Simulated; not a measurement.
# Relaxation of LaHg

Aim: in LaHg, a structure type of another compound, with these elements put in, relax cell and atoms, then read levels, charges and fields where it ends.

Method: DFT, PBEsol, no spin polarisation, plane waves, PAW.

## (1) The system as given

The structure is cubic, space group Pm-3m (No. 221). The conventional cell has a = 3.968 Å, b = 3.968 Å, c = 3.968 Å, α = 90.00°, β = 90.00°, γ = 90.00°. Hg (site symmetry m-3m) is surrounded by 8 La at 3.44 Å. La (site symmetry m-3m) is surrounded by 8 Hg at 3.44 Å.

Its coordinates follow in the input file.

The first density is read from a saved solution for the starting cell.

## (2) The relaxation

Contents of input.yaml:

```yaml
crystal:
  lattice:
    - [3.968072, 0.0, 0.0]
    - [0.0, 3.968072, 0.0]
    - [0.0, 0.0, 3.968072]
  atoms:
    - { symbol: Hg, position: [0.0, 0.0, 0.0] }
    - { symbol: La, position: [0.5, 0.5, 0.5] }
  symmetry: { tolerance: 0.0003 }
kpoints:
  mp_grid: { grid: [9, 9, 9], shift: [0, 0, 0] }
magnetization:
  spin_polarized: false
scf:
  occupations: { method: fermi_dirac, width: 0.0789 }
  lower_state_search: "off"
hamiltonian:
  pseudopotentials: { kind: paw }
  xc: pbesol
basis:
  ecutwfc: 420
  fft_grid_basis: typed
relax:
  max_steps: 40
  cell: { p_target: 0.0 }
  f_tol: 0.03
output:
  forces: true
  stress: true
  eigenvalues: true
  bader: true
  populations: true
  elf: true
  write_potential: true
  volumetric_format: npy
  dos:
    e_range: [-12, 8]
    de: 0.05
    projected: { site_lists: { Hg: [Hg], La: [La] } }
checkpoint:
  read: saved_state
```

Run with:

```sh
dft run input.yaml --threads 2 --pin off --max-ram 3584MiB --backend cpu --events-out ev --progress --plain --runs-dir out
```

Q: Predict the outcome of this session. Wanted: moves; energy gained; largest move; cell; volume; pressure at the end; character; Bader charges.

**Answer**, as computed:

```
                                                 quantity                                                                      value
                                                    moves                                                                          3
                                            energy gained                                                              45.0 meV/atom
                                             largest move                                                                     0.00 Å
                     space group (0.01 Å), before / after                                                              Pm-3m / Pm-3m
                                                     cell  a = 3.841 Å, b = 3.841 Å, c = 3.841 Å, α = 90.00°, β = 90.00°, γ = 90.00°
                                                   volume                                                     28.34 Å³/atom (-9.3 %)
                                      pressure at the end                                                                   0.00 GPa
           formation energy (elements from separate runs)                                                              -0.54 eV/atom
                                                character                                                                      metal
density of states, mean within 0.25 eV of the Fermi level                                                        2.7 per eV per cell
                                            Bader charges                                                       Hg -1.18, La +1.18 e
```

What this shows: The volume shrank by 9.3 %, and the atoms end where they began within the cell; the energy fell by 45.0 meV per atom. With 48 symmetry operations imposed, the end may be a saddle point towards distortions that break them. The cell is metallic; within 0.25 eV of the Fermi level the density of states averages 2.7 per eV per cell, mostly La d (73 %). Against the elements' reference phases (alpha-Hg (rhombohedral), La dhcp; separate runs with the same functional) the formation energy is -0.54 eV per atom, so it is bound against them, though other compounds may compete. La loses most charge (+1.18 e on average) and Hg gains most (-1.18 e).

Limits of this run: many states at the Fermi level without spin polarisation, so a magnetic state may lie lower.

Run time: the run behind this (2 atoms in its input) took 7.9 s of wall time on 2 threads of Intel Xeon 6975P-C (Granite Rapids). The host was shared, and the program was a development build.
